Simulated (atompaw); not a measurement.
# A PAW (atompaw) potential for tungsten, from input to tests

Task: generate the file, and judge it by its logarithmic derivatives, its ghosts and its cutoff.

Program: atompaw 4.2.0.5. Reference atom: PBE, scalar-relativistic, spherical and spin-unpolarised. All values are calculated.

## Step 1: Settings

The settings as typed:

```json
{
 "element": "tungsten (W, Z = 74)",
 "type": "PAW",
 "frozen core": "[Kr] 4d10",
 "valence charge": "28",
 "reference configuration": "4f14 5s2 5p6 5d4 6s2 6p0",
 "partial waves": "5s (bound): rc 1.80 bohr; 6s (bound): rc 2.10 bohr; 5p (bound): rc 2.05 bohr; 6p (bound, empty): rc 2.00 bohr; 5d (bound): rc 2.10 bohr; 5d channel at 1.95 Ry: rc 2.10 bohr; 4f (bound): rc 0.55 bohr; 4f channel at 0.5 Ry: rc 0.55 bohr",
 "local potential": "bessel scheme, radius 1.60 bohr",
 "core correction": "smooth core density matched at 1.90 bohr",
 "augmentation charge": "sinc compensation charge, radius 1.85 bohr; PAW radius 2.10 bohr; waves and projectors: custom polynom gramschmidtortho"
}
```

An earlier all-electron run gives the scale for the radii.

All-electron outer shells of the reference configuration (PBE, scalar-relativistic, ld1.x):

| shell | level (eV) | outermost node (bohr) | outermost maximum (bohr) |
| --- | --- | --- | --- |
| 4p | -423.68 | 0.24 | 0.44 |
| 4d | -238.43 | 0.22 | 0.45 |
| 5s | -79.07 | 0.53 | 0.96 |
| 5p | -43.20 | 0.57 | 1.09 |
| 4f | -33.21 | – | 0.43 |
| 6s | -5.71 | 1.28 | 2.67 |
| 5d | -4.48 | 0.63 | 1.49 |
| 6p | -1.36 | 1.54 | 3.75 |

## Step 2: Generation

Input file W.input:

```
W 74
GGA-PBE scalarrelativistic loggrid 2001 logderivrange -8 5 326
6 6 5 4 0 0
6 1 0
5 2 4
0 0 0
c
c
c
c
v
v
c
c
c
v
v
c
c
v
v
3
2.10 1.85 1.60 1.90
n
n
y
1.95
n
y
0.5
n
custom polynom gramschmidtortho sinc
bessel
1.80
2.10
2.05
2.00
2.10
2.10
0.55
0.55
PWSCFOUT
UPFDX 0.0125d0 UPFXMIN -7.d0 UPFZMESH 74.d0
END
```

On the command line:

```console
$ atompaw < W.input > W.log
```

The output, the file W (summary file):

```text
 Completed calculations for W (AE)

 Exchange-correlation type: GGA, Perdew-Burke-Ernzerhof

 Radial integration grid is logarithmic 
 r0 =   9.2376146E-05 h =   6.8358348E-03   n =      2001 rmax =   8.0000000E+01

 Scalar relativistic calculation

 AEatom converged in  45 iterations
   nz     =  74.00
   delta  =       2.139774971030E-14

 All Electron Orbital energies:         
  n  l      occupancy      energy
  1  0      2.0000000E+00 -5.1080332E+03
  2  0      2.0000000E+00 -8.8162503E+02
  3  0      2.0000000E+00 -2.0304446E+02
  4  0      2.0000000E+00 -4.1888081E+01
  5  0      2.0000000E+00 -5.8117821E+00
  6  0      2.0000000E+00 -4.1990118E-01
  2  1      6.0000000E+00 -7.7093738E+02
  3  1      6.0000000E+00 -1.7027152E+02
  4  1      6.0000000E+00 -3.1140205E+01
  5  1      6.0000000E+00 -3.1752986E+00
  6  1      0.0000000E+00 -1.0004376E-01
  3  2      1.0000000E+01 -1.3260473E+02
  4  2      1.0000000E+01 -1.7524289E+01
  5  2      4.0000000E+00 -3.2929849E-01
  4  3      1.4000000E+01 -2.4406542E+00

 Total energy
   Total                    :   -32285.02749805250642

 ---
 Completed calculations for W (SC)

 Exchange-correlation type: GGA, Perdew-Burke-Ernzerhof

 Radial integration grid is logarithmic 
 r0 =   9.2376146E-05 h =   6.8358348E-03   n =      2001 rmax =   8.0000000E+01

 Scalar relativistic calculation

 SCatom converged in   4 iterations
   nz     =  74.00
   delta  =       1.872214104120E-14

 Valence Electron Orbital energies:         
  n  l      occupancy      energy
   5  0      2.0000000E+00 -5.8117820E+00
   6  0      2.0000000E+00 -4.1990118E-01
   5  1      6.0000000E+00 -3.1752986E+00
   6  1      0.0000000E+00 -1.0004376E-01
   5  2      4.0000000E+00 -3.2929850E-01
   4  3      1.4000000E+01 -2.4406542E+00

 Total energy
   Total                    :   -32285.02749807214786
   Valence                  :    -1308.96028332827859

 PAW parameters: 
       lmax =            3
         rc =    2.1071152793133718     
        irc =         1469
   rc_shape =    1.8504574978818693     
    rc_vloc =    1.6029932585093722     
    rc_core =    1.9017558486705817     
   Vloc: truncated form - Vps(r)=A.sin(qr)/r for r<rc
   Projector type: polynomial pseudization + Gram-Schmidt ortho.
   Sinc^2 compensation charge shape zeroed at   1.8505E+00

 Number of basis functions     8
 No.   n  nodes  l      Energy         Cp coeff         Occ
  1    5    4    0   -0.5811782E+01  0.1000000E+01  0.2000000E+01
  2    6    5    0   -0.4199012E+00  0.1117996E+01  0.2000000E+01
  3    5    3    1   -0.3175299E+01  0.1000000E+01  0.6000000E+01
  4    6    4    1   -0.1000438E+00 -0.1350724E+00  0.0000000E+00
  5    5    2    2   -0.3292985E+00  0.1000000E+01  0.4000000E+01
  6  999    3    2    0.1950000E+01  0.5851684E-02  0.0000000E+00
  7    4    0    3   -0.2440654E+01  0.1000000E+01  0.1400000E+02
  8  999    1    3    0.5000000E+00  0.5280866E-01  0.0000000E+00

 Eigenvalues of overlap operator (in the basis of projectors):
    1        2.19611348E-01
    2        5.06031835E-01
    3        1.14063881E+00
    4        1.53327917E+00
    5        1.11255408E+01
    6        1.52957865E+01
    7        3.06540804E+01
    8        2.39814026E+02

 Orbital leakage outside PAW augmentation regions
   orb  is_core?  %out_of_sphere
   1 0    T           0.00
   2 0    T           0.00
   3 0    T           0.00
   4 0    T           0.00
   5 0    F           0.96
   6 0    F          84.77
   2 1    T           0.00
   3 1    T           0.00
   4 1    T           0.00
   5 1    F           4.29
   6 1    F          96.56
   3 2    T          -0.00
   4 2    T           0.00
   5 2    F          39.57
   4 3    F           0.18

 Summary of PAW energies
   Total valence energy     :  -1308.95968731777702
   Smooth energy            :    602.96596639868369
   One center               :  -1911.92565371646083
   Smooth kinetic           :    664.91397638303317
   Vloc energy              :    -28.84893975237418
   Smooth exch-corr         :    -48.11641920642821
   One-center xc            :   -597.24803414994210
```

Run time: 14 s. Hardware: 1 thread of Intel Xeon 6975P-C, shared host.

All-electron and pseudo partial waves u(r) = r·R(r), from the program's wave files:

```tsv
r (bohr)	5d AE	5d PS
0.081	0.1788	0.0004
0.162	0.1484	0.0032
0.242	-0.0976	0.0106
0.323	-0.2822	0.0245
0.404	-0.3234	0.0464
0.485	-0.2534	0.0771
0.565	-0.1253	0.1164
0.646	0.0257	0.1646
0.727	0.1746	0.2203
0.808	0.3092	0.2818
0.888	0.4231	0.3460
0.969	0.5178	0.4122
1.050	0.5925	0.4768
1.131	0.6491	0.5374
1.212	0.6899	0.5915
1.292	0.7171	0.6368
1.373	0.7335	0.6729
1.454	0.7408	0.6987
1.535	0.7408	0.7142
1.615	0.7350	0.7199
1.696	0.7247	0.7174
1.777	0.7109	0.7080
1.858	0.6946	0.6937
1.938	0.6765	0.6764
2.019	0.6569	0.6569
2.100	0.6364	0.6364
```

## Step 3: Logarithmic derivatives

Taken from the files of the generation run. The phase is arctan(r·u′/u) with u = r·R, unwrapped, with energies in Ry. A pole is an energy at which the radial function vanishes at the test radius. The pseudo phase is shifted by a multiple of π to meet the all-electron one at the reference energy. Levels narrower than the energy grid can be missing from the poles. The last column is the largest difference on the grid between −1 and +1 Ry.

| channel | radius (bohr) | reference (Ry) | poles AE | poles PS | window around the reference with phases within 0.05 rad (Ry) | largest difference near zero (rad) |
| --- | --- | --- | --- | --- | --- | --- |
| s | 2.11 | -0.42 | -5.64 | -5.64 | the whole range | 0.001 |
| p | 2.11 | -0.10 | -2.71 | -2.71 | the whole range | 0.000 |
| d | 2.11 | -0.33 | 1.26 | 1.26 | the whole range | 0.001 |
| f | 2.11 | -2.44 | -2.41 | -2.41 | the whole range | 0.000 |

Phases (rad) along the scan:

```tsv
E (Ry)	d AE	d PS	p AE	p PS
-8.00	1.397	1.398	1.379	1.379
-7.52	1.391	1.392	1.370	1.370
-7.04	1.384	1.385	1.359	1.359
-6.56	1.376	1.378	1.347	1.346
-6.08	1.367	1.369	1.330	1.330
-5.60	1.357	1.359	1.308	1.308
-5.12	1.346	1.347	1.276	1.276
-4.64	1.332	1.333	1.223	1.222
-4.16	1.315	1.316	1.106	1.105
-3.68	1.293	1.295	0.599	0.599
-3.20	1.265	1.267	-1.223	-1.223
-2.72	1.226	1.228	-1.568	-1.568
-2.24	1.168	1.170	-1.671	-1.672
-1.76	1.071	1.072	-1.730	-1.730
-1.28	0.872	0.873	-1.775	-1.775
-0.80	0.331	0.332	-1.817	-1.817
-0.32	-0.724	-0.724	-1.864	-1.864
0.16	-1.248	-1.247	-1.921	-1.921
0.64	-1.446	-1.445	-1.996	-1.996
1.12	-1.548	-1.548	-2.107	-2.108
1.60	-1.615	-1.615	-2.288	-2.292
2.08	-1.668	-1.668	-2.615	-2.626
2.56	-1.714	-1.714	-3.166	-3.195
3.04	-1.762	-1.761	-3.746	-3.780
3.52	-1.815	-1.814	-4.105	-4.134
4.00	-1.883	-1.879	-4.302	-4.326
4.48	-1.978	-1.968	-4.419	-4.441
4.96	-2.129	-2.110	-4.496	-4.517
```

## Step 4: Cutoff and ghost test in a Bessel basis

This step uses the generator's waves and projectors in a separate script. Basis: spherical Bessel functions vanishing at 20 bohr, q² up to the cutoff; potential fixed at the reference.

Even at 400 Ry an occupied level stays 20 mRy from its reference, so no cutoffs are read. The ghost test is not conclusive.

## Step 5: Outcome

| quantity | value |
| --- | --- |
| cutoffs | not determined |
| bound ghosts | not determined |
| largest phase difference near zero energy, channels read | 0.001 rad |
| lowest eigenvalue of the overlap (Bessel basis) | 0.576 (s) |
| share of valence orbitals outside the PAW sphere | 5s 1 %, 6s 85 %, 5p 4 %, 6p 97 %, 5d 40 %, 4f 0 % |
| UPF file | written |

Even at 400 Ry an occupied level stays 20 mRy from its reference, so no cutoffs are read. Ghosts could not be judged. Near zero energy the phases of the channels with partial waves agree within 0.001 rad. These are tests on the free atom; a crystal test is still owed.
